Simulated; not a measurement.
# CaZrN2: the cost of one run

Program: an electronic-structure code. Level of theory: DFT PBE, scalar-relativistic, plane waves, PAW. These are calculated values, not measurements.

## Step 1: The structure to begin with

It takes space group Fd-3m (No. 227, cubic). The conventional cell has a = 7.987 Å, b = 7.987 Å, c = 7.987 Å, α = 90.00°, β = 90.00°, γ = 90.00°. Around Ca (site symmetry -43m) lie 4 N at 1.73 Å. Around Zr (site symmetry -43m) lie 12 N at 3.31 Å and 4 Ca at 3.46 Å and 4 Zr at 3.46 Å. N (site symmetry -3m) has 2 Ca at 1.73 Å as nearest neighbours.

As a file:

```cif
data_structure
_symmetry_space_group_name_H-M 'Fd-3m:1'
_symmetry_Int_Tables_number 227
_cell_length_a 7.9870
_cell_length_b 7.9870
_cell_length_c 7.9870
_cell_angle_alpha 90.000
_cell_angle_beta 90.000
_cell_angle_gamma 90.000
_cell_volume 509.50
loop_
_atom_site_label
_atom_site_type_symbol
_atom_site_symmetry_multiplicity
_atom_site_Wyckoff_symbol
_atom_site_fract_x
_atom_site_fract_y
_atom_site_fract_z
_atom_site_occupancy
Ca1 Ca 8 b 0.00000 0.00000 0.50000 1
Zr1 Zr 8 a 0.25000 0.25000 0.25000 1
N1 N 16 d 0.12500 0.62500 0.12500 1
```

A structure generator made this guess: random cell by space group and Wyckoff sites (Fd-3m, No. 227). The dimensions are guesses.

## Step 2: The guess as it stands, on a coarse mesh

input.yaml reads:

```yaml
crystal:
  lattice:
    - [0.0, 3.99347815, 3.99347815]
    - [3.99347815, 0.0, 3.99347815]
    - [3.99347815, 3.99347815, 0.0]
  atoms:
    - { symbol: Ca, position: [0.0, 0.0, 0.0] }
    - { symbol: Ca, position: [0.25, 0.25, 0.25] }
    - { symbol: Zr, position: [0.75, 0.75, 0.75] }
    - { symbol: Zr, position: [0.5, 0.5, 0.5] }
    - { symbol: "N", position: [0.125, 0.125, 0.125] }
    - { symbol: "N", position: [0.125, 0.125, 0.625] }
    - { symbol: "N", position: [0.125, 0.625, 0.125] }
    - { symbol: "N", position: [0.625, 0.125, 0.125] }
basis:
  ecutwfc: 420
kpoints:
  mp_grid: { grid: [4, 4, 4] }
hamiltonian:
  xc: pbe
scf:
  occupations: { method: gaussian, width: 0.1 }
  lower_state_search: "off"
output:
  forces: true
  stress: true
  eigenvalues: true
```

Started as:

```sh
$ dft run input.yaml --threads 1 --pin off --max-ram 2560MiB --backend cpu --events-out ev --progress --plain --runs-dir out
```

What time and memory should one allow on 1 thread of Intel Xeon Platinum 8259CL at 2.50GHz (Skylake/Cascade Lake), shared host?

About 5.2 s, with a peak of 0.45 GiB.
